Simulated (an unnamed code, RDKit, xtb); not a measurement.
# CH6ClSi2: from the formula to a structure

Only the formula CH6ClSi2 is given (odd number of electrons). Aim: find the structure of lowest free energy at 298.15 K, then its properties.

Plan: many cheap relaxations first (GFN2-xTB), then density-functional screening, relaxation at PBE0-D3(BJ)/pcseg-1, vibrations and a final energy. The numbers are computed, not measured.

5 further runs of the same task are left out: 5 set aside as unsound or not needed.

## (1) Candidates

A program enumerates the bonding patterns with one Lewis structure each (two rings at most, one unusual centre or charged pair), with their diastereomers. O–O, O–halogen and N–halogen bonds and N–N–N chains are not drawn. That gives 14 candidates.

| label | SMILES | spin |
| --- | --- | --- |
| c136 | C[SiH2][SiH]Cl | doublet |
| c182 | [SiH2][C@H]([SiH3])Cl | doublet |
| c211 | [SiH3]C[SiH]Cl | doublet |
| c261 | [CH2][Si@H]([SiH3])Cl | doublet |
| c267 | [SiH2][SiH2]CCl | doublet |
| c339 | [SiH3][SiH2][CH]Cl | doublet |
| c373 | C[SiH][SiH2]Cl | doublet |
| c432 | [SiH3][C]([SiH3])Cl | doublet |
| c437 | C[Si@H]([SiH2])Cl | doublet |
| c507 | [SiH3][SiH]CCl | doublet |
| c518 | [CH2][SiH2][SiH2]Cl | doublet |
| c594 | [SiH2]C[SiH2]Cl | doublet |
| c808 | [SiH3][CH][SiH2]Cl | doublet |
| c899 | C[Si]([SiH3])Cl | doublet |

Candidates are built by distance geometry, with a force field where one applies, in up to four conformers (letters a to d). 9 starts with atoms placed at random are added, to find patterns that the rules miss.

## (2) Search with GFN2-xTB

All 48 starts are relaxed the same way. One of them, c373b (enumerated, embedded by distance geometry and MMFF94), in full:

start.xyz reads:

```xyz
10
c373b
C     -0.756495    -2.761092     1.024524
Cl    -0.844837     2.128378    -0.617686
Si    -0.938789    -1.452796    -0.276822
Si    -0.396336     0.623472     0.657832
H     -1.029969    -3.762147     0.590829
H      0.336078    -2.827923     1.360748
H     -1.347405    -2.630998     1.907501
H     -0.095850    -1.714429    -1.450709
H     -1.267487     0.814381     1.884422
H      0.999090     0.672168     0.977692
```

The run is started by

```console
$ xtb start.xyz --gfn 2 --opt --uhf 1
```

The log of the run, shortened:

```text
* xtb version 6.7.1
[...]
          :  # basis functions                  40          :
[...]
          :  # electrons                        25          :
[...]
          :  Hamiltonian                  GFN2-xTB          :
[...]
          :  net charge                          0          :
          :  unpaired electrons                  1          :
[...]
   *** convergence criteria satisfied after 15 iterations ***
[...]
   *** GEOMETRY OPTIMIZATION CONVERGED AFTER 17 ITERATIONS ***
[...]
   *** convergence criteria satisfied after 3 iterations ***
[...]
         ::                     SUMMARY                     ::
         :::::::::::::::::::::::::::::::::::::::::::::::::::::
         :: total energy             -13.190046760545 Eh    ::
         :: gradient norm              0.000409443368 Eh/a0 ::
         :: HOMO-LUMO gap              2.308945815421 eV    ::
         ::.................................................::
         :: SCC energy               -13.293924503087 Eh    ::
         :: -> isotropic ES            0.028265688740 Eh    ::
         :: -> anisotropic ES         -0.004615751308 Eh    ::
         :: -> anisotropic XC          0.000123548340 Eh    ::
         :: -> dispersion             -0.006811023746 Eh    ::
         :: repulsion energy           0.103877742541 Eh    ::
         :: add. restraining           0.000000000000 Eh    ::
         :: total charge              -0.000000000000 e     ::
         :::::::::::::::::::::::::::::::::::::::::::::::::::::
[...]
        13        1.0000           -0.2966604              -8.0725 (HOMO)
        14                         -0.2118082              -5.7636 (LUMO)
[...]
     #   Z          covCN         q      C6AA      α(0)
     1   6 C        3.649    -0.203    24.891     7.168
     2  17 Cl       0.804    -0.369   110.987    16.116
     3  14 Si       2.742     0.321   182.823    29.694
     4  14 Si       3.587     0.397   100.880    19.303
     5   1 H        0.925     0.034     2.531     2.488
     6   1 H        0.925     0.024     2.675     2.558
     7   1 H        0.925     0.025     2.663     2.552
     8   1 H        0.915    -0.062     4.390     3.277
     9   1 H        0.917    -0.097     5.469     3.658
    10   1 H        0.916    -0.070     4.619     3.361
[...]
     #   Z sym  total        # sym  WBO       # sym  WBO       # sym  WBO
 ---------------------------------------------------------------------------
     1   6 C    3.977 --     7 H    0.989     5 H    0.988     6 H    0.985
                             3 Si   0.921
     2  17 Cl   1.037 --     4 Si   0.962
     3  14 Si   2.988 --     4 Si   1.049     1 C    0.921     8 H    0.889
     4  14 Si   3.897 --     3 Si   1.049     2 Cl   0.962     9 H    0.888
                            10 H    0.885
     5   1 H    0.999 --     1 C    0.988
     6   1 H    0.999 --     1 C    0.985
     7   1 H    0.999 --     1 C    0.989
     8   1 H    0.996 --     3 Si   0.889
     9   1 H    0.991 --     4 Si   0.888
    10   1 H    0.995 --     4 Si   0.885
 ---------------------------------------------------------------------------
[...]
molecular dipole:
                 x           y           z       tot (Debye)
 q only:       -0.113      -1.277       0.425
   full:        0.143      -0.907       0.522       2.685
molecular quadrupole (traceless):
[...]
          | TOTAL ENERGY              -13.190046760545 Eh   |
          | GRADIENT NORM               0.000409443368 Eh/α |
          | HOMO-LUMO GAP               2.308945815421 eV   |
           -------------------------------------------------
[...]
```

## (3) The minima found

48 of the 48 relaxations converged; 16 ended on a minimum already found. 32 distinct structures remain, the lowest 22 here:

```csv
label,start,SMILES after,spin,energy (kcal/mol)
c136b,drawn,C[SiH2][SiH]Cl,doublet,0.0
c734,random and drawn,C[Si]([SiH3])Cl,doublet,0.3
c373b,drawn,C[SiH][SiH2]Cl,doublet,0.5
c373c,drawn and random,C[SiH][SiH2]Cl,doublet,1.2
c136a,drawn,C[SiH2][SiH]Cl,doublet,1.9
c437b,drawn,C[Si@H]([SiH2])Cl,doublet,2.8
c437a,drawn,C[Si@H]([SiH2])Cl,doublet,3.1
c211c,drawn,[SiH3]C[SiH]Cl,doublet,3.1
c211b,drawn,[SiH3]C[SiH]Cl,doublet,3.6
c594d,drawn,[SiH2]C[SiH2]Cl,doublet,3.9
c211d,drawn,[SiH3]C[SiH]Cl,doublet,4.1
c594c,drawn,[SiH2]C[SiH2]Cl,doublet,4.1
c594b,drawn,[SiH2]C[SiH2]Cl,doublet,4.3
c594a,drawn,[SiH2]C[SiH2]Cl,doublet,4.8
c808a,drawn,[SiH3][CH][SiH2]Cl,doublet,11.7
c518a,drawn,[CH2][SiH2][SiH2]Cl,doublet,20.8
c261b,drawn,[CH2][Si@H]([SiH3])Cl,doublet,20.9
c518b,drawn,[CH2][SiH2][SiH2]Cl,doublet,20.9
c507c,drawn and random,[SiH3][SiH]CCl,doublet,33.5
c267d,drawn and random,[SiH2][SiH2]CCl,doublet,33.5
c267c,drawn,[SiH2][SiH2]CCl,doublet,34.4
c432b,drawn,[SiH3][C]([SiH3])Cl,doublet,34.4
```

GFN2-xTB has no spin polarisation, so it can't rank spin states and is rough for open shells.

## (4) Second filter: single points

A choice of the minima (the low ones first, few conformers of a pattern, up to a cap) and the lowest that fell apart get a single point at r2SCAN-D4/def2-SVP on the tight-binding geometry, and one at HF/STO-3G for comparison. Within 25 kcal/mol but not screened, among others: c211d, c594b, c594a. The first, c136b:

input.yaml reads:

```yaml
crystal:
  periodic: [false, false, false]
  atoms:
    - symbol: C
      position_ang: [-0.570851, -0.688040, -0.311353]
    - symbol: Cl
      position_ang: [4.170761, -2.519188, -1.275027]
    - symbol: Si
      position_ang: [0.882752, -1.848376, 0.073584]
    - symbol: Si
      position_ang: [2.484592, -1.374451, -1.496049]
    - symbol: H
      position_ang: [-1.371991, -0.827182, 0.407024]
    - symbol: H
      position_ang: [-0.983157, -0.868996, -1.299261]
    - symbol: H
      position_ang: [-0.269393, 0.354081, -0.267139]
    - symbol: H
      position_ang: [0.316270, -3.205153, 0.211878]
    - symbol: H
      position_ang: [1.411011, -1.514209, 1.406819]
    - symbol: H
      position_ang: [2.216322, -1.478880, -2.937489]
basis:
  gaussian:
    orbitals: def2-SVP
magnetization:
  spin_polarized: true
  initial_magnetization: 1
hamiltonian:
  xc: r2scan
  dispersion: d4
scf:
  lower_state_search: off
output: {orbitals: {seedname: orbitals}}
```

The run is started by

```console
$ dft run input.yaml --threads 2 --pin off --max-ram 4350MiB --events-out events.jsonl --progress --plain --runs-dir runs
```

The log of the run, shortened:

```text
Warning: RAYON_NUM_THREADS=2 ignored (pool sized by the plan → 2); use --threads N
Functional definition: r2SCAN
  name "r2SCAN"
[...]
1093 factors; their error is unknown
[...]
mean field -29400.25042434 eV, -1080.4392748890 hartree, gradient 2.9e-6 eV, S^2 0.754676; 0 other end points of the search recorded, 0 dependent functions left out
reference -29400.25043572 eV, -1080.4392753072 hartree; 29, 28 occupied and 69, 70 virtual orbitals, 1093 factors
Total energy: -29400.30976437 eV, -1080.4414555950 hartree
Checks for a lower state left out: stability, starts, cluster_reference, orbital_swaps, neighbouring_geometries, increment
```

Run time: 2.1 s. Hardware: 2 threads of Intel Xeon 6975P-C (Granite Rapids), shared host.

Relative energies in kcal/mol, each column from its lowest structure that stays in one piece:

```csv
label,SMILES,spin,GFN2-xTB,HF/STO-3G,r2SCAN-D4/def2-SVP
c734,C[Si]([SiH3])Cl,doublet,0.3,0.0,0.0
c437a,C[Si@H]([SiH2])Cl,doublet,3.1,6.3,0.1
c437b,C[Si@H]([SiH2])Cl,doublet,2.8,7.3,0.5
c136a,C[SiH2][SiH]Cl,doublet,1.9,1.1,1.2
c211c,[SiH3]C[SiH]Cl,doublet,3.1,6.9,2.2
c136b,C[SiH2][SiH]Cl,doublet,0.0,3.5,2.6
c211b,[SiH3]C[SiH]Cl,doublet,3.6,7.5,3.0
c594d,[SiH2]C[SiH2]Cl,doublet,3.9,13.0,3.0
c373c,C[SiH][SiH2]Cl,doublet,1.2,7.3,3.0
c594c,[SiH2]C[SiH2]Cl,doublet,4.1,12.7,3.8
c373b,C[SiH][SiH2]Cl,doublet,0.5,8.4,4.3
c808a,[SiH3][CH][SiH2]Cl,doublet,11.7,10.7,13.3
c261b,[CH2][Si@H]([SiH3])Cl,doublet,20.9,10.1,14.5
c518b,[CH2][SiH2][SiH2]Cl,doublet,20.9,10.9,16.6
c518a,[CH2][SiH2][SiH2]Cl,doublet,20.8,11.0,16.7
c903,C[Si][SiH2].Cl,doublet,54.4,123.8,70.0
```

## (5) Third filter: density-functional geometries

6 candidates are relaxed at PBE0-D3(BJ)/pcseg-1 (chosen among the lowest in one piece). The first, c734:

input.yaml reads:

```yaml
crystal:
  periodic: [false, false, false]
  atoms:
    - {symbol: C, position_ang: [0.025819, 1.070937, -1.520213]}
    - {symbol: Cl, position_ang: [-0.825034, 1.164868, 1.499669]}
    - {symbol: Si, position_ang: [-0.345492, -2.137824, 0.044015]}
    - {symbol: Si, position_ang: [0.255986, 0.084702, 0.103657]}
    - {symbol: H, position_ang: [-1.032059, 1.165152, -1.761097]}
    - {symbol: H, position_ang: [-1.705966, -2.550289, -0.330116]}
    - {symbol: H, position_ang: [-0.095116, -2.727238, 1.361187]}
    - {symbol: H, position_ang: [0.432534, 2.076503, -1.447570]}
    - {symbol: H, position_ang: [0.548577, -2.770521, -0.929741]}
    - {symbol: H, position_ang: [0.514660, 0.572781, -2.352552]}
basis:
  gaussian:
    orbitals: pcseg-1.json
magnetization:
  spin_polarized: true
  initial_magnetization: 1
hamiltonian:
  xc: {name: PBE0}
  dispersion: d3bj
relax:
  f_tol: 0.003
```

The basis set pcseg-1 is read from a file made from the Basis Set Exchange's data (not shown).

The run is started by

```console
$ dft run input.yaml --threads 2 --pin off --max-ram 4350MiB --events-out events.jsonl --progress --plain --runs-dir runs
```

The log of the run, shortened:

```text
Warning: RAYON_NUM_THREADS=2 ignored (pool sized by the plan → 2); use --threads N
[...]
Functional definition: PBE0
  name "PBE0"
[...]
1034 factors; integrals over basis functions are off by at most 3.4e-4 eV
[...]
mean field -29399.44269841 eV, -1080.4095915085 hartree, gradient 2.7e-5 eV, S^2 0.752523; 0 other end points of the search recorded, 0 dependent functions left out
[...]
reference -29399.44273295 eV, -1080.4095927780 hartree; 29, 28 occupied and 69, 70 virtual orbitals, 1034 factors
relax step   1: F+E_penalty+E_count = -29399.67997588 eV  Δ(F+E_penalty+E_count) = +0.000e0 eV  max|allowed force component| = 7.971e-1 eV/Å  Δτ_max = 0.0000 Å  (29 SCF iters, accepted)
[...]
relax step   3: F+E_penalty+E_count = -29399.77474252 eV  Δ(F+E_penalty+E_count) = -1.366e-2 eV  max|allowed force component| = 1.418e-1 eV/Å  Δτ_max = 0.0399 Å  (31 SCF iters, accepted)
[...]
Total energy: -29399.77949863 eV, -1080.4219686884 hartree
Atom 0 at     0.021399     1.044135    -1.526783 Å, force     0.000358     0.000906    -0.000881 eV/Å
Atom 1 at    -0.859137     1.092144     1.559061 Å, force     0.000846    -0.000448    -0.001020 eV/Å
Atom 2 at    -0.309527    -2.132750     0.042145 Å, force     0.000299    -0.002111    -0.000235 eV/Å
Atom 3 at     0.286471     0.132820     0.093919 Å, force    -0.000734     0.001083     0.001838 eV/Å
Atom 4 at    -1.040842     1.035227    -1.806168 Å, force    -0.000172     0.000072    -0.000615 eV/Å
Atom 5 at    -1.747852    -2.316058    -0.325732 Å, force     0.000414     0.000479     0.000375 eV/Å
Atom 6 at    -0.061718    -2.741384     1.380369 Å, force    -0.000191     0.000468    -0.000611 eV/Å
Atom 7 at     0.345700     2.088440    -1.444400 Å, force    -0.000076    -0.001690     0.000536 eV/Å
Atom 8 at     0.540809    -2.817233    -0.978313 Å, force    -0.000345     0.000804     0.000420 eV/Å
Atom 9 at     0.598606     0.563731    -2.326860 Å, force    -0.000399     0.000437     0.000193 eV/Å
Dipole moment:     0.134054    -0.111546    -0.423589 e Å
```

Wall time 26 s (2 threads of Intel Xeon 6975P-C (Granite Rapids), shared host).

Energy change by step (eV): 0.0000, -0.0811, -0.0948, -0.0978, -0.0990, -0.0991, -0.0994, -0.0995, -0.0995, -0.0995.

After the run. Bond lengths: C1–Si4 1.878 Å, Cl2–Si4 2.093 Å, Si3–Si4 2.343 Å, C1–H5 1.098 Å, Si3–H6 1.496 Å, Si3–H7 1.491 Å, C1–H8 1.097 Å, Si3–H9 1.494 Å, C1–H10 1.097 Å. Some angles: C1–Si4–Cl2 107.7°, C1–Si4–Si3 114.5°, Cl2–Si4–Si3 108.6°, Si4–C1–H5 110.6°, Si4–C1–H8 110.8°, Si4–C1–H10 110.0°, Si4–Si3–H6 111.6°, Si4–Si3–H7 109.4°, Si4–Si3–H9 108.3°, H5–C1–H8 108.2°.

## (6) The relaxed candidates

| label | spin | r2SCAN-D4/def2-SVP (kcal/mol) | PBE0-D3(BJ)/pcseg-1, relaxed (kcal/mol) | time | note |
| --- | --- | --- | --- | --- | --- |
| c734 | doublet | 0.0 | 0.0 | 26 s |  |
| c437b | doublet | 0.5 | 0.2 | 40 s | same minimum as c437a |
| c437a | doublet | 0.1 | 0.2 | 27 s |  |
| c136a | doublet | 1.2 | 1.1 | 36 s |  |
| c136b | doublet | 2.6 | 1.6 | 37 s |  |
| c211c | doublet | 2.2 | 5.4 | 45 s |  |

c734: Bond lengths: C1–Si4 1.878 Å, Cl2–Si4 2.093 Å, Si3–Si4 2.343 Å, C1–H5 1.098 Å, Si3–H6 1.496 Å, Si3–H7 1.491 Å, C1–H8 1.097 Å, Si3–H9 1.494 Å, C1–H10 1.097 Å. Some angles: C1–Si4–Cl2 107.7°, C1–Si4–Si3 114.5°, Cl2–Si4–Si3 108.6°, Si4–C1–H5 110.6°, Si4–C1–H8 110.8°, Si4–C1–H10 110.0°, Si4–Si3–H6 111.6°, Si4–Si3–H7 109.4°, Si4–Si3–H9 108.3°, H5–C1–H8 108.2°.

c437b: Bond lengths: C1–Si3 1.871 Å, Cl2–Si3 2.088 Å, Si3–Si4 2.332 Å, C1–H5 1.097 Å, C1–H6 1.097 Å, C1–H7 1.096 Å, Si3–H8 1.491 Å, Si4–H9 1.496 Å, Si4–H10 1.494 Å. Some angles: C1–Si3–Cl2 107.9°, C1–Si3–Si4 114.5°, Cl2–Si3–Si4 107.4°, C1–Si3–H8 110.3°, Cl2–Si3–H8 106.8°, Si4–Si3–H8 109.6°, Si3–C1–H5 110.1°, Si3–C1–H6 110.3°, Si3–C1–H7 111.0°, Si3–Si4–H9 113.1°.

c437a: Bond lengths: C1–Si3 1.871 Å, Cl2–Si3 2.088 Å, Si3–Si4 2.332 Å, C1–H5 1.097 Å, C1–H6 1.097 Å, C1–H7 1.096 Å, Si3–H8 1.491 Å, Si4–H9 1.496 Å, Si4–H10 1.494 Å. Some angles: C1–Si3–Cl2 107.9°, C1–Si3–Si4 114.5°, Cl2–Si3–Si4 107.5°, C1–Si3–H8 110.3°, Cl2–Si3–H8 106.8°, Si4–Si3–H8 109.6°, Si3–C1–H5 110.1°, Si3–C1–H6 110.3°, Si3–C1–H7 111.0°, Si3–Si4–H9 113.0°.

c136a: Bond lengths: C1–Si3 1.881 Å, Cl2–Si4 2.090 Å, Si3–Si4 2.343 Å, C1–H5 1.097 Å, C1–H6 1.096 Å, C1–H7 1.096 Å, Si3–H8 1.493 Å, Si3–H9 1.495 Å, Si4–H10 1.498 Å. Some angles: C1–Si3–Si4 111.8°, Cl2–Si4–Si3 109.4°, C1–Si3–H8 110.6°, C1–Si3–H9 111.4°, Si4–Si3–H8 107.6°, Si4–Si3–H9 106.7°, Si3–C1–H5 110.3°, Si3–C1–H6 111.0°, Si3–C1–H7 110.4°, Cl2–Si4–H10 106.0°.

## (7) Harmonic analysis of the finalists

The lowest few in one piece go on as finalists (c211c drops out). Harmonic vibrations at PBE0-D3(BJ)/pcseg-1 test each finalist and give the zero-point energy and the thermal terms. The first, c734:

input.yaml reads:

```yaml
crystal:
  periodic: [false, false, false]
  atoms:
    - symbol: C
      position_ang: [0.021399, 1.044135, -1.526783]
    - symbol: Cl
      position_ang: [-0.859137, 1.092144, 1.559061]
    - symbol: Si
      position_ang: [-0.309527, -2.132750, 0.042145]
    - symbol: Si
      position_ang: [0.286471, 0.132820, 0.093919]
    - symbol: H
      position_ang: [-1.040842, 1.035227, -1.806168]
    - symbol: H
      position_ang: [-1.747852, -2.316058, -0.325732]
    - symbol: H
      position_ang: [-0.061718, -2.741384, 1.380369]
    - symbol: H
      position_ang: [0.345700, 2.088440, -1.444400]
    - symbol: H
      position_ang: [0.540809, -2.817233, -0.978313]
    - symbol: H
      position_ang: [0.598606, 0.563731, -2.326860]
basis:
  gaussian: {orbitals: pcseg-1.json}
magnetization: {spin_polarized: true, initial_magnetization: 1}
hamiltonian: {xc: pbe0, dispersion: d3bj}
scf: {lower_state_search: off}
phonons: {}
```

The basis set pcseg-1 is read from a file made from the Basis Set Exchange's data (not shown).

The run is started by

```console
$ dft run input.yaml --threads 2 --pin off --max-ram 4350MiB --events-out events.jsonl --progress --plain --runs-dir runs
```

The log of the run, shortened:

```text
Warning: RAYON_NUM_THREADS=2 ignored (pool sized by the plan → 2); use --threads N
[... 2 set-up lines as earlier in the session ...]
[...]
1036 factors; integrals over basis functions are off by at most 3.3e-4 eV
[...]
mean field -29399.54114335 eV, -1080.4132092934 hartree, gradient 8.6e-6 eV, S^2 0.752332; 0 other end points of the search recorded, 0 dependent functions left out
[...]
reference -29399.54117781 eV, -1080.4132105597 hartree; 29, 28 occupied and 69, 70 virtual orbitals, 1036 factors
[...]
1036 factors; integrals over basis functions are off by at most 3.3e-4 eV
mean field -29399.54099307 eV, -1080.4132037706 hartree, gradient 1.9e-6 eV, S^2 0.752332; 0 other end points of the search recorded, 0 dependent functions left out
[...]
reference -29399.54102753 eV, -1080.4132050369 hartree; 29, 28 occupied and 69, 70 virtual orbitals, 1036 factors
[...]
Atom 3 at     0.286471     0.132820     0.093919 Å, force    -0.000729     0.001124     0.001810 eV/Å
Atom 4 at    -1.040842     1.035227    -1.806168 Å, force    -0.000181     0.000072    -0.000626 eV/Å
Atom 5 at    -1.747852    -2.316058    -0.325732 Å, force     0.000413     0.000480     0.000375 eV/Å
Atom 6 at    -0.061718    -2.741384     1.380369 Å, force    -0.000183     0.000477    -0.000606 eV/Å
Atom 7 at     0.345700     2.088440    -1.444400 Å, force    -0.000076    -0.001681     0.000559 eV/Å
Atom 8 at     0.540809    -2.817233    -0.978313 Å, force    -0.000335     0.000801     0.000417 eV/Å
Atom 9 at     0.598606     0.563731    -2.326860 Å, force    -0.000401     0.000427     0.000201 eV/Å
Dipole moment:     0.134053    -0.111548    -0.423589 e Å
Vibrations: 93.97 113.48 147.50 158.29 191.69 395.24 506.04 509.59 531.20 707.03 772.51 800.53 868.66 932.05 935.04 1270.91 1436.19 1443.93 2224.75 2242.86 2261.91 3056.01 3159.12 3172.58 cm⁻¹, zero-point energy 1.731506 eV
Checks for a lower state left out: stability, starts, cluster_reference, orbital_swaps, neighbouring_geometries, increment
```

It took 1.7 min on 2 threads of Intel Xeon 6975P-C (Granite Rapids), shared host.

## (8) Zero-point energy and free-energy terms

At 298.15 K and 1 atm, ideal gas, rigid rotor and harmonic oscillator:

| label | SMILES | spin | point group | lowest mode (cm⁻¹) | zero-point (kcal/mol) | G − E (kcal/mol) |
| --- | --- | --- | --- | --- | --- | --- |
| c734 | C[Si]([SiH3])Cl | doublet | C1 | 94 | 39.9 | 18.8 |
| c437a | C[Si@H]([SiH2])Cl | doublet | C1 | 87 | 39.6 | 18.6 |
| c136a | C[SiH2][SiH]Cl | doublet | C1 | 44 | 40.2 | 18.9 |
| c136b | C[SiH2][SiH]Cl | doublet | C1 | 40 | 40.1 | 18.8 |

Chiral structures get −RT ln 2 for their mirror image.

## (9) Energies at the top level

Single points at CCSD(T)/def2-SVP + MP2/def2-TZVPP - MP2/def2-SVP on the refined geometries decide the order.

c734, CCSD(T)/def2-SVP:

Changes to input.yaml since step 7:

```diff
@@ -24,6 +24,6 @@
 basis:
-  gaussian: {orbitals: pcseg-1.json}
+  gaussian: {orbitals: def2-SVP}
+total_charge: 0
 magnetization: {spin_polarized: true, initial_magnetization: 1}
-hamiltonian: {xc: pbe0, dispersion: d3bj}
-scf: {lower_state_search: off}
-phonons: {}
+scf: {omitted_lower_state_checks: [cluster_reference]}
+correlation: {method: ccsd_t, frozen_orbitals: {C: 1, Cl: 5, H: 0, Si: 5}}
```

The run is started by

```console
$ dft run input.yaml --threads 2 --pin off --max-ram 4350MiB --events-out events.jsonl --progress --plain --runs-dir runs
```

The log of the run, shortened:

```text
Warning: RAYON_NUM_THREADS=2 ignored (pool sized by the plan → 2); use --threads N
Functional definition: HF
  name "HF"
[...]
949 factors; integrals over basis functions are off by at most 1.3e-3 eV
[...]
mean field -29344.47781797 eV, -1078.3896694090 hartree, gradient 3.1e-6 eV, S^2 0.756158; 0 other end points of the search recorded, 0 dependent functions left out
16 core orbitals not correlated: weight in the atoms' cores, before any rotation towards them, 1.000 or more for the frozen orbitals, at most 0.000 for the correlated occupied ones
reference -29344.47781797 eV, -1078.3896694090 hartree; 13, 12 occupied and 69, 70 virtual orbitals, 949 factors
second order -12.44329529 eV of doubles, -0.00000000 eV of singles
cycle   1  -13.65793845 eV  change    -1.2e0 eV  update   8.6e-2
[...]
cycle  10  -14.13946128 eV  change    7.4e-6 eV  update   2.4e-5
perturbative correction -0.37664433 eV, -0.0138414239 hartree
Total energy: -29358.99392358 eV, -1078.9231264508 hartree
Checks for a lower state left out: cluster_reference
```

Wall time 9.9 s (2 threads of Intel Xeon 6975P-C (Granite Rapids), shared host); peak memory 0.66 GiB.

[end of part 1 of 2]
